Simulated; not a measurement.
# K: the cost of one run

Program: an electronic-structure code. Level of theory: DFT PBE, scalar-relativistic, plane waves, PAW. These are calculated values, not measurements.

### Step 1. The structure to begin with

It takes space group P6_3/mmc (No. 194, hexagonal). Conventional cell: a = 4.762 Å, b = 4.762 Å, c = 7.830 Å, α = 90.00°, β = 90.00°, γ = 120.00°.

Structure file:

```cif
data_structure
_symmetry_space_group_name_H-M 'P 1'
_symmetry_Int_Tables_number 1
_cell_length_a 4.7624
_cell_length_b 4.7624
_cell_length_c 7.8300
_cell_angle_alpha 90.000
_cell_angle_beta 90.000
_cell_angle_gamma 120.000
_cell_volume 153.79
loop_
_atom_site_label
_atom_site_type_symbol
_atom_site_fract_x
_atom_site_fract_y
_atom_site_fract_z
_atom_site_occupancy
K1 K 0.33333 0.66667 0.25000 1
K2 K 0.66667 0.33333 0.75000 1
```

The structure comes from the Materials Project (structure only).

### Step 2. A random distortion, cell strained

Against the listed cell: strain xx, yy, zz, yz, xz, xy = +5.0, +5.1, +4.6, +0.0, -0.5, -0.3 %; atoms moved by 0.06 Å root mean square, at most 0.06 Å.

The input, input.yaml:

```yaml
crystal:
  lattice:
    - [5.0025636517, -0.0156682829, -0.0238119801]
    - [-2.5148509569, 4.3422847694, 0.0102562477]
    - [-0.0391498566, -0.0031319885, 8.1875661102]
  atoms:
    - { symbol: K, position: [0.3456279811, 0.6767506687, 0.2466768716] }
    - { symbol: K, position: [0.6543720189, 0.3232493313, 0.7533231284] }
basis:
  ecutwfc: 420
kpoints:
  mp_grid: { grid: [8, 8, 6] }
hamiltonian:
  xc: pbe
scf:
  occupations: { method: gaussian, width: 0.1 }
output:
  forces: true
  stress: true
  eigenvalues: true
```

Launch:

```bash
dft run input.yaml --threads 1 --pin off --max-ram 1331MiB --backend cpu --events-out ev --progress --plain --runs-dir out
```

What time and memory should one allow on 1 thread of an x86-64 CPU, shared host?

About 34 s, with a peak of 0.67 GiB.
